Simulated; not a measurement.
# BaTaO3: from a guess to a relaxed structure, part 3 of 4

The task: take a trial cell of BaTaO3 to zero force and stress.

DFT PBE, scalar-relativistic, plane waves, PAW.

### 5 Relaxation on the finer mesh

The end of the coarse run is made exact in the group found at a tolerance of 0.06 Å and reduced to its primitive cell.

The input, input.yaml:

```yaml
crystal:
  lattice:
    - [6.1365486731, 0.0, 0.0]
    - [-3.0682743366, 5.3144070425, 0.0]
    - [0.0, 0.0, 6.1142852748]
  atoms:
    - { symbol: Ba, position: [0.6666666667, 0.3333333333, 0.5] }
    - { symbol: Ta, position: [0.0, 0.0, 0.5], spin: 2.91 }
    - { symbol: O, position: [0.6666666667, 0.3333333333, 0.1057868627], spin: -0.78 }
    - { symbol: O, position: [0.6666666667, 0.3333333333, 0.8942131373], spin: -0.78 }
    - { symbol: O, position: [0.3333333333, 0.6666666667, 0.0], spin: -0.78 }
basis:
  ecutwfc: 420
kpoints:
  mp_grid: { grid: [6, 6, 6] }
hamiltonian:
  xc: pbe
scf:
  occupations: { method: gaussian, width: 0.1 }
output:
  forces: true
  stress: true
  eigenvalues: true
  populations: true
  write_density: true
  write_potential: true
  elf: true
  volumetric_format: npy
magnetization:
  spin_polarized: true
relax:
  adjacent_minimum: "off"
  f_tol: 0.01
  max_steps: 80
  cell: { stress_tol: 0.05 }
```

Started as:

```
dft run input.yaml --threads 1 --pin off --max-ram 2560MiB --backend cpu --events-out ev --progress --plain --runs-dir out
```

Log:

```text
Warning: RAYON_NUM_THREADS=1 ignored (pool sized by the plan → 1); use --threads N
Engine: dft, x86_64-unknown-linux-gnu
Pseudopotentials: kind: paw
Pseudopotential: Ba, paw, valence charge 10, recommended cutoff 420 eV (normal), Ba.paw
Pseudopotential: Ta, paw, valence charge 13, recommended cutoff 420 eV (normal), Ta.paw
Pseudopotential: O, paw, valence charge 6, recommended cutoff 420 eV (normal), O.paw
Functional definition: PBE
  parameter kappa = 0.804
  parameter beta = 0.06672455060314922
  exchange = pbe_x(kappa = kappa, mu = beta*pi^2/3)
  correlation = pbe_c(beta = beta)
Crystal: 5 atoms, lattice volume = 199.400 Å³
Basis set: ecut = 420 eV, 3843 PW (Γ), exchange–correlation on 90×90×90 points (8 copies of the dense FFT grid, shifted against one another)
Bands: 29, of which v1, the nominal top of the filled ones, is band 21 counted from 1 (20 counted from 0)
Symmetry: 12 space group operations
Space group: P-6m2 (ITA 187), of the structure as read, at distance tolerance 5.8e-5 Å
Magnetic group: BNS 187.209 (UNI 1439), of the structure as read, at distance tolerance 5.8e-5 Å
k-points: 28 of 216 (time reversal used)
Non-local potential: Ba, projectors of the file, l = 0: 3, l = 1: 2, l = 2: 2, l = 3: 2
Non-local potential: Ta, projectors of the file, l = 0: 3, l = 1: 2, l = 2: 2, l = 3: 1
Non-local potential: O, projectors of the file, l = 0: 2, l = 1: 2, l = 2: 1
PAW form: soft (Blöchl's): semilocal exchange-correlation on the pseudo side does not see the compensation charge
PAW one-centre angular grid: Ba, 194 points (default); XC on 64 Gauss nodes
PAW one-centre angular grid: Ta, 590 points (default); XC on 64 Gauss nodes
PAW one-centre angular grid: O, 110 points (default); XC on 64 Gauss nodes
Starting moments: Σ|m| = 5.25 μB on 4 of 5 sites
Initial wavefunctions: pseudopotential atomic-orbital guess
Functional: x = pbe(κ = 0.804, μ = 0.2195149727645171), c = pbe(β = 0.06672455060314922)
SCF iter   1: F=—  HF=-17581.114670 eV  |F-HF|=—  |Δ(HF+E_count)|=         —  Δρ=9.38e-2 (↑8.82e-2 ↓9.38e-2)  dr2=1.30e2  dr2_m=2.56e0  M=0.673 μB ∫|m|=5.694 μB  β_m=0.30  ethr=3.10e-3  ⟨swp⟩=12.6  Hψ=11574  notcnv=0
Mixer restart at iter 1: flushing history
preconditioner: auto → Kerker (q_TF=auto, 2.096 Å⁻¹)  [metal: Δε(μ)=0.009 eV  Ē_g=5.207 eV  σ=0.100 eV  W_gap=0.05  n_scr=28 (ndim 8)  ℏωp=12.6 eV  f_vac=0.115  D(μ)=7.90/eV (n_scr^D=70)]
spin=Collinear: Kerker preconditioning applied to the charge; magnetization (m = ρ↑ − ρ↓) channel mixes plain (no charge-response kernel on spin).
SCF iter   2: F=—  HF=-17572.523267 eV  |F-HF|=—  |Δ(HF+E_count)|=    8.59e0  Δρ=5.17e-2 (↑5.17e-2 ↓3.48e-2)  dr2=3.73e1  dr2_m=1.32e0  M=0.260 μB ∫|m|=6.703 μB  β_m=0.42  ethr=3.10e-3  ⟨swp⟩=5.0  Hψ=6248  notcnv=1  defer=98
SCF iter   3: F=—  HF=-17566.653455 eV  |F-HF|=—  |Δ(HF+E_count)|=    5.87e0  Δρ=2.68e-2 (↑2.22e-2 ↓2.68e-2)  dr2=4.65e0  dr2_m=3.19e-1  M=0.998 μB ∫|m|=7.426 μB  β_m=0.66  ethr=3.10e-3  ⟨swp⟩=4.9  Hψ=4950  notcnv=0  defer=80
SCF iter   4: F=—  HF=-17569.143209 eV  |F-HF|=—  |Δ(HF+E_count)|=    2.49e0  Δρ=1.40e-2 (↑1.40e-2 ↓5.67e-3)  dr2=1.16e0  dr2_m=8.27e-2  M=1.315 μB ∫|m|=6.518 μB  β_m=0.83  ethr=3.10e-3  ⟨swp⟩=5.0  Hψ=4385  notcnv=0  defer=44
SCF iter   5: F=—  HF=-17569.701667 eV  |F-HF|=—  |Δ(HF+E_count)|=   5.58e-1  Δρ=7.60e-3 (↑7.60e-3 ↓4.75e-3)  dr2=5.50e-1  dr2_m=2.76e-2  M=1.012 μB ∫|m|=5.910 μB  β_m=0.91  ethr=2.84e-3  ⟨swp⟩=3.5  Hψ=3398  notcnv=0  defer=41
SCF iter   6: F=—  HF=-17569.681951 eV  |F-HF|=—  |Δ(HF+E_count)|=   1.97e-2  Δρ=6.62e-3 (↑6.62e-3 ↓3.55e-3)  dr2=8.62e-2  dr2_m=3.61e-2  M=1.000 μB ∫|m|=5.880 μB  β_m=0.96  ethr=1.34e-3  ⟨swp⟩=4.4  Hψ=3250  notcnv=0  defer=42
SCF iter   7: F=—  HF=-17569.773059 eV  |F-HF|=—  |Δ(HF+E_count)|=         —  Δρ=5.36e-3 (↑5.36e-3 ↓2.99e-3)  dr2=1.18e-1  dr2_m=2.16e-2  M=1.000 μB ∫|m|=6.173 μB  β_m=0.96  ethr=2.10e-4  ⟨swp⟩=2.4  Hψ=3162  notcnv=0  defer=40
Mixer restart at iter 7: flushing history
SCF iter   8: F=—  HF=-17569.777400 eV  |F-HF|=—  |Δ(HF+E_count)|=   4.34e-3  Δρ=2.03e-3 (↑1.64e-3 ↓2.03e-3)  dr2=2.38e-2  dr2_m=9.64e-4  M=1.000 μB ∫|m|=6.131 μB  β_m=0.93  ethr=2.10e-4  ⟨swp⟩=2.9  Hψ=3128  notcnv=0  defer=41
SCF iter   9: F=—  HF=-17569.783497 eV  |F-HF|=—  |Δ(HF+E_count)|=   6.10e-3  Δρ=1.30e-3 (↑1.30e-3 ↓9.17e-4)  dr2=7.12e-3  dr2_m=1.43e-3  M=1.000 μB ∫|m|=6.045 μB  β_m=0.94  ethr=5.81e-5  ⟨swp⟩=2.1  Hψ=2907  notcnv=0  defer=38
SCF iter  10: F=—  HF=-17569.786973 eV  |F-HF|=—  |Δ(HF+E_count)|=   3.48e-3  Δρ=9.10e-4 (↑9.10e-4 ↓3.27e-4)  dr2=4.83e-3  dr2_m=3.31e-4  M=1.000 μB ∫|m|=6.015 μB  β_m=0.97  ethr=1.74e-5  ⟨swp⟩=2.0  Hψ=2198  notcnv=0  defer=38
SCF iter  11: F=—  HF=-17569.787966 eV  |F-HF|=—  |Δ(HF+E_count)|=   9.93e-4  Δρ=7.37e-4 (↑7.37e-4 ↓2.82e-4)  dr2=2.69e-3  dr2_m=2.52e-4  M=1.000 μB ∫|m|=6.040 μB  β_m=0.99  ethr=1.18e-5  ⟨swp⟩=2.0  Hψ=2440  notcnv=0  defer=38
SCF iter  12: F=—  HF=-17569.789112 eV  |F-HF|=—  |Δ(HF+E_count)|=   1.15e-3  Δρ=3.37e-4 (↑3.37e-4 ↓2.41e-4)  dr2=8.14e-4  dr2_m=7.36e-5  M=1.000 μB ∫|m|=6.037 μB  β_m=0.99  ethr=6.57e-6  ⟨swp⟩=1.9  Hψ=1931  notcnv=0  defer=38
SCF iter  13: F=—  HF=-17569.789341 eV  |F-HF|=—  |Δ(HF+E_count)|=   2.29e-4  Δρ=1.85e-4 (↑1.85e-4 ↓5.89e-5)  dr2=1.84e-4  dr2_m=9.92e-6  M=1.000 μB ∫|m|=6.029 μB  β_m=0.92  ethr=1.98e-6  ⟨swp⟩=2.1  Hψ=2089  notcnv=0  defer=38
SCF iter  14: F=—  HF=-17569.789399 eV  |F-HF|=—  |Δ(HF+E_count)|=   5.71e-5  Δρ=7.46e-5 (↑7.46e-5 ↓2.51e-5)  dr2=3.14e-5  dr2_m=2.89e-6  M=1.000 μB ∫|m|=6.022 μB  β_m=0.96  ethr=4.48e-7  ⟨swp⟩=2.0  Hψ=2347  notcnv=0  defer=38
SCF iter  15: F=—  HF=-17569.789271 eV  |F-HF|=—  |Δ(HF+E_count)|=   1.28e-4  Δρ=2.89e-5 (↑2.89e-5 ↓1.46e-5)  dr2=6.02e-6  dr2_m=4.20e-7  M=1.000 μB ∫|m|=6.025 μB  β_m=0.98  ethr=7.67e-8  ⟨swp⟩=2.0  Hψ=2271  notcnv=0  defer=38
SCF iter  16: F=—  HF=-17569.789276 eV  |F-HF|=—  |Δ(HF+E_count)|=   4.71e-6  Δρ=3.74e-5 (↑3.74e-5 ↓7.17e-6)  dr2=4.32e-6  dr2_m=7.08e-7  M=1.000 μB ∫|m|=6.025 μB  β_m=0.99  ethr=1.47e-8  ⟨swp⟩=2.0  Hψ=1980  notcnv=0  defer=38
SCF iter  17: F=—  HF=-17569.789277 eV  |F-HF|=—  |Δ(HF+E_count)|=   1.35e-6  Δρ=3.16e-5 (↑3.16e-5 ↓8.39e-6)  dr2=3.88e-6  dr2_m=5.37e-7  M=1.000 μB ∫|m|=6.025 μB  β_m=1.00  ethr=1.05e-8  ⟨swp⟩=2.0  Hψ=2420  notcnv=0  defer=38
SCF iter  18: F=—  HF=-17569.789278 eV  |F-HF|=—  |Δ(HF+E_count)|=   1.21e-6  Δρ=1.65e-5 (↑1.65e-5 ↓2.73e-6)  dr2=1.12e-6  dr2_m=1.18e-7  M=1.000 μB ∫|m|=6.025 μB  β_m=1.00  ethr=9.47e-9  ⟨swp⟩=2.0  Hψ=1883  notcnv=0  defer=38
SCF iter  19: F=—  HF=-17569.789278 eV  |F-HF|=—  |Δ(HF+E_count)|=   1.24e-7  Δρ=4.49e-6 (↑4.49e-6 ↓2.36e-6)  dr2=1.04e-7  dr2_m=6.02e-9  M=1.000 μB ∫|m|=6.025 μB  β_m=1.00  ethr=2.74e-9  ⟨swp⟩=2.3  Hψ=2200  notcnv=0  defer=38
SCF iter  20: F=—  HF=-17569.789278 eV  |F-HF|=—  |Δ(HF+E_count)|=   6.82e-8  Δρ=2.25e-6 (↑2.25e-6 ↓8.80e-7)  dr2=2.08e-8  dr2_m=2.15e-9  M=1.000 μB ∫|m|=6.025 μB  β_m=1.00  ethr=2.55e-10  ⟨swp⟩=2.0  Hψ=2438  notcnv=0  defer=38
iter 21 did not close the SCF: its close was put off until two iterations running show no level that it waits for move by more than its bar (scf_convergence_deferred on its scf_iter line)
SCF iter  21: F=-17569.789278 eV  HF=-17569.789278 eV  |F-HF|=6.37e-9  |Δ(HF+E_count)|=   1.32e-8  Δρ=1.20e-6 (↑1.20e-6 ↓3.24e-7)  dr2=1.01e-8  dr2_m=4.39e-10  M=1.000 μB ∫|m|=6.025 μB  β_m=1.00  ethr=5.06e-11  ⟨swp⟩=13.7  Hψ=12644  notcnv=0
iter 22 did not close the SCF: its close was put off until two iterations running show no level that it waits for move by more than its bar (scf_convergence_deferred on its scf_iter line)
SCF iter  22: F=-17569.789278 eV  HF=-17569.789278 eV  |F-HF|=2.19e-8  |Δ(HF+E_count)|=   2.34e-9  Δρ=2.35e-6 (↑2.35e-6 ↓2.07e-7)  dr2=2.57e-8  dr2_m=2.27e-9  M=1.000 μB ∫|m|=6.025 μB  β_m=0.96  ethr=2.46e-11  ⟨swp⟩=5.4  Hψ=8154  notcnv=0
SCF iter  23: F=-17569.789278 eV  HF=-17569.789278 eV  |F-HF|=2.29e-9  |Δ(HF+E_count)|=  1.24e-10  Δρ=8.94e-7 (↑8.94e-7 ↓6.85e-8)  dr2=2.80e-9  dr2_m=3.77e-10  M=1.000 μB ∫|m|=6.025 μB  ethr=2.46e-11  ⟨swp⟩=5.0  Hψ=7356  notcnv=0
SCF 1 converged in 23 iterations: F = -17569.789278 eV  dr2 = 2.80e-9
relax step   1: F+E_penalty+E_count = -17569.78927831 eV  Δ(F+E_penalty+E_count) = +0.000e0 eV  max|allowed force component| = 4.357e-2 eV/Å  Δτ_max = 0.0000 Å  P = +0.046 GPa  Ω = 199.400 Å³  (23 SCF iters, dr2 threshold 1.00e-7 eV, accepted)
[... 16 lines left out ...]
relax step   2: F+E_penalty+E_count = -17569.78883417 eV  Δ(F+E_penalty+E_count) = +4.441e-4 eV  max|allowed force component| = 1.594e-2 eV/Å  Δτ_max = 0.0004 Å  P = +0.027 GPa  Ω = 199.910 Å³  energy of the carried Pulay correction = -6.378e-4 eV  (8 SCF iters, dr2 threshold 1.19e-7 eV, accepted)
[... 15 lines left out ...]
relax step   3: F+E_penalty+E_count = -17569.78784348 eV  Δ(F+E_penalty+E_count) = +9.907e-4 eV  max|allowed force component| = 1.577e-2 eV/Å  Δτ_max = 0.0001 Å  P = +0.006 GPa  Ω = 200.834 Å³  energy of the carried Pulay correction = -1.789e-3 eV  (9 SCF iters, dr2 threshold 1.59e-8 eV, accepted)
[... 18 lines left out ...]
relax step   4: F+E_penalty+E_count = -17569.78758182 eV  Δ(F+E_penalty+E_count) = +2.617e-4 eV  max|allowed force component| = 3.268e-2 eV/Å  Δτ_max = 0.0005 Å  P = -0.022 GPa  Ω = 201.031 Å³  energy of the carried Pulay correction = -2.034e-3 eV  (13 SCF iters, dr2 threshold 1.55e-8 eV, rejected (line search))
[... 15 lines left out ...]
relax step   5: F+E_penalty+E_count = -17569.78777277 eV  Δ(F+E_penalty+E_count) = +7.071e-5 eV  max|allowed force component| = 5.895e-4 eV/Å  Δτ_max = 0.0002 Å  P = +0.001 GPa  Ω = 200.894 Å³  energy of the carried Pulay correction = -1.864e-3 eV  (11 SCF iters, accepted)
[... 15 lines left out ...]
relax step   6: F+E_penalty+E_count = -17569.78979581 eV  Δ(F+E_penalty+E_count) = -2.023e-3 eV  max|allowed force component| = 2.612e-4 eV/Å  Δτ_max = 0.0000 Å  P = +0.018 GPa  Ω = 200.894 Å³  stress off target by 3.41e-2 GPa  SCF on the basis re-selected at this cell (its energy is not comparable with the rows above)  (11 SCF iters)
basis re-selected at this cell: Δ(F+E_penalty+E_count) = -2.023e-3 eV, ΔP = +0.017 GPa vs the last step (what re-selecting the basis moved, of the pressure what is left beyond the Pulay correction that the steps carried, after the strain that the cell walked since its last selection, with what the two solves' SCF thresholds leave and, on support functions, any second-order correction that the steps lacked; it is no measure of the basis error at this ecutwfc). This SCF's stress stands 3.41e-2 GPa from its target on what of the cell is left free (relax.cell.stress_tol is 5.00e-2 GPa) and its largest allowed force component is 2.61e-4 eV/Å (relax.f_tol is 1.00e-2 eV/Å): within both
SCF converged after 11 iterations
Magnetization: 1.0000 μB (21.0000 up, 20.0000 down)
Absolute magnetization: 6.0224 μB (∫|ρ↑−ρ↓|, with the PAW one-centre terms)
Spin contamination: 2.3517 ħ² per cell (⟨S²⟩ above its minimum at these occupations)
Per-site moments (μB) at R_I (Å): [(0.03549344326853588, 0.99455387582619), (2.656076099854957, 1.4668079314484992), (-0.2870375224670701, 0.5334518226250744), (-0.28703752246707037, 0.5334518226250744), (-1.5315738360355007, 1.4908615695381406)]
Free energy (F): -17569.789796 eV
Harris-Foulkes:  -17569.789796 eV  (|F-HF|=1.46e-11)
Internal energy: -17569.750718 eV  (E = F + TS)
E sigma→0 (E₀):  -17569.770257 eV
Entropy (-TS):   -0.039078 eV (-7.816 meV/atom)
Fermi energy:    1.570425 eV
--- Per-component energies (eV) ---
  E_band       = -570.107153
  E_kinetic    = 1040.996976
  E_local      = -3595.680007  (includes V_loc(G=0)·N_el)
  E_nonlocal   = 219.979323
  E_hartree    = 1310.975030
  E_xc         = -596.544708
  E_vxc        = -606.555332  (∫ρ·V_xc dr)
  E_paw        = -14093.327325  (= ΣΔE_a)
  E_vpaw       = -250.805239  (= ΣTr[D̂ρ^β])
  E_aug_tail   = 0.007106  (compensation charges beyond the density's cutoff)
  E_ewald      = -1856.157115
  E_smearing   = -0.039078  (= −TS)
  E_closure    = 0.000000  (closes the sum)
  Σ components = -17569.789796   (vs F -17569.789796, Δ=0.00e0)
--- Forces (eV/Å), atoms counted from 1 ---
  atom   1  Ba     0.00000000    -0.00000000    -0.00000000
  atom   2  Ta     0.00000000     0.00000000     0.00000000
  atom   3  O      0.00000000    -0.00000000     0.00026121
  atom   4  O      0.00000000    -0.00000000    -0.00026121
  atom   5  O      0.00000000     0.00000000     0.00000000
  max |Σ_I F_I| component: 1.72e-17 eV/Å
--- Stress (GPa, compression-positive) ---
        0.034141      -0.000000      -0.000000
       -0.000000       0.034141      -0.000000
       -0.000000      -0.000000      -0.015346
  P = ⅓ Tr σ = 0.0176 GPa (0.176 kbar)
--- Band table (eV; the first three rows and the last of 56) ---
  k-point 0 ↑: bands = ["-67.0796", "-33.8831", "-33.6813", "-33.6813", "-25.7853", "-22.3327", "-13.8985", "-13.1135", "-11.0903", "-11.0903", "-9.1704", "-6.0134", "-3.7294", "-3.7294", "-0.9235", "0.9927", "1.1507", "1.1507", "1.2645", "1.4942", "1.4942", "1.7457", "1.7457", "1.8980", "1.8980", "3.4227", "3.4227", "5.0326", "6.6841"]
[... 3 lines left out ...]
--- Relaxed structure (5 steps of the walk, 4 accepted, 1 SCFs on fresh bases) ---
  F+E_penalty+E_count = -17569.78979581 eV   max|allowed force component| = 2.612e-4 eV/Å   (the final SCF, on the basis selected at the relaxed cell)
  cell:  # Å, volume = 200.8945 Å³
    - [6.158996029609232, 2.8973027701133103e-11, 4.341286472318051e-19]
    - [-3.0794980148297073, 5.333847023434602, -2.1706432361767094e-19]
    - [4.325536285184283e-19, 3.0234482798351453e-34, 6.1152959376423155]
  atoms:
    - { symbol: Ba, position: [0.6666666666666667, 0.3333333333333334, 0.5000000000000001] }
    - { symbol: Ta, position: [-3.700743415524895e-17, -1.4802973661453348e-17, 0.5000000000000001] }
    - { symbol: O, position: [0.6666666666666667, 0.3333333333333334, 0.1057362188914553] }
    - { symbol: O, position: [0.6666666666666667, 0.3333333333333334, 0.8942637811085447] }
    - { symbol: O, position: [0.3333333333333334, 0.666666666666667, -1.2330352666186614e-34] }
--- Löwdin populations: 5 sites ---
  site symbol       q [e]    m [muB]
     0     Ba      8.3260     0.0122
     1     Ta     13.1235     3.3999
     2      O      6.3505    -0.4862
     3      O      6.3505    -0.4862
     4      O      6.3839    -1.5659
  spilling = 0.011361 (of n_electrons = 41.000000)
```

Run time: 2.2 min. Hardware: 1 thread of Intel Xeon 6975P-C (Granite Rapids), shared host; peak memory 0.67 GiB.

The steps of the relaxation:

```csv
step,energy from step 1 (eV/cell),largest force component (eV/Å),pressure (GPa),volume (Å³)
1,0.0000,0.0436,0.05,199.40
2,0.0004,0.0159,0.03,199.91
3,0.0014,0.0158,0.01,200.83
4,0.0017,0.0327,-0.02,201.03
5,0.0015,0.0006,0.00,200.89
6,-0.0005,0.0003,0.02,200.89
```

Step 1 is the start. Step 6 repeats the geometry before it on a plane-wave basis chosen anew for that cell, so its energy need not be comparable with the rows above. Step 4 was tried and not accepted.

|  | before | after | change |
| --- | --- | --- | --- |
| a (Å) | 6.137 | 6.159 | +0.4 % |
| b (Å) | 6.137 | 6.159 | +0.4 % |
| c (Å) | 6.114 | 6.115 | 0.0 % |
| volume (Å³/atom) | 39.88 | 40.18 | +0.7 % |
| shortest distance (Å) | 1.294 | 1.293 | 0.0 % |
| space group (0.01 Å) | P-6m2 | P-6m2 | same |

Forces and stress were held to the start's 12 operations: a distortion of lower symmetry was not tested.

Per atom:

| atom | moment in the atom's sphere (μB) | Löwdin electrons |
| --- | --- | --- |
| Ba1 | 0.04 | 8.33 |
| Ta2 | 2.66 | 13.12 |
| O3 | -0.29 | 6.35 |
| O4 | -0.29 | 6.35 |
| O5 | -1.53 | 6.38 |

The Löwdin counts miss 0.47 of the 41 electrons, which the atomic orbitals do not span, so they are no charges.

Density in a lattice plane of the grid's cell (edges 6.16 and 6.12 Å, at 0.333 of the third edge), which holds Ba and O.

Ten even steps from '0' (0.01 e/Å³) to '9' (7.14 e/Å³):
```
000000000000002465200000
000000000000013898410000
000000000000002676300000
000000000000001222100000
000000000000000000000000
000000000000000000000000
000000000000000111000000
000000000000011111110000
000000000000011111110000
000000000000011000110000
000000000000011111110000
000000000000011111110000
000000000000000111000000
000000000000000000000000
000000000000000000000000
000000000000001222100000
000000000000002676300000
000000000000013898410000
000000000000002465200000
000000000000001232100000
```
Columns run along the first of these edges and rows up along the second, over one cell in 24 and 20 even steps from the bottom left corner. Atoms in the plane (fractional): Ba at (0.67, 0.50), O at (0.67, 0.11), O at (0.67, 0.89).

ELF in the same plane.

Ten even steps from ' ' (0.00) to '@' (0.87):
```
                      ..--**##**++####**--..    
                      --##@@@@**==**@@@@##--..  
                    ..==##@@@@%%##%%@@@@##==..  
                      ::++##%%%%%%%%%%##++::    
                        ..::::------::::..      
  ..............        ....::::::::::....      
..::::--::----::..    ..==##%%@@@@@@%%##==..    
::--==========--::  ..==##@@@@%%%%%%@@@@%%==....
::==++++++++++==::....++@@@@%%--  ::##@@@@++::..
::==++++++++++++::..::**@@@@++      ++@@@@**::..
::==++++++++++==::....++@@@@%%--  ::##@@@@++::..
::--==========--::  ..==##@@@@%%%%%%@@@@%%==....
..::::--::----::..    ..==##%%@@@@@@%%##==..    
  ..............        ....::::::::::....      
                        ..::::------::::..      
                      ::++##%%%%%%%%%%##++::    
                    ..==##@@@@%%##%%@@@@##==..  
                      --##@@@@**==**@@@@##--..  
                      ..--**##**++####**--..    
                        ..::++##%%##++::..      
```
Columns run along the first of these edges and rows up along the second, over one cell in 24 and 20 even steps from the bottom left corner. Atoms in the plane (fractional): Ba at (0.67, 0.50), O at (0.67, 0.11), O at (0.67, 0.89).

Both are smooth fields of the valence electrons: close to the nuclei they are not physical.

Spin density (up less down) in a lattice plane of the grid's cell (edges 6.16 and 6.12 Å, at 0.333 of the third edge), which holds Ba and O.

Ten even steps from '0' (-0.73 e/Å³) to '9' (0.03 e/Å³):
```
999999999999998787899999
999999999999985000489999
999999999999986564689999
999999999999999999999999
999999999999999999999999
999999999999999999999999
999999999999999999999999
999999999999999999999999
999999999999999999999999
999999999999999999999999
999999999999999999999999
999999999999999999999999
999999999999999999999999
999999999999999999999999
999999999999999999999999
999999999999999999999999
999999999999986564689999
999999999999985000489999
999999999999998787899999
999999999999999999999999
```
Columns run along the first of these edges and rows up along the second, over one cell in 24 and 20 even steps from the bottom left corner. Atoms in the plane (fractional): Ba at (0.67, 0.50), O at (0.67, 0.11), O at (0.67, 0.89).

The highest ELF values outside the cores: 0.92 beside O, off the lines to its neighbours, 0.6 Å from O; 0.76 on the O–O line, 0.7 Å from O; 0.75 beside Ta, off the lines to its neighbours, 1.7 Å from Ta.

(Continued in part 4 of 4.)
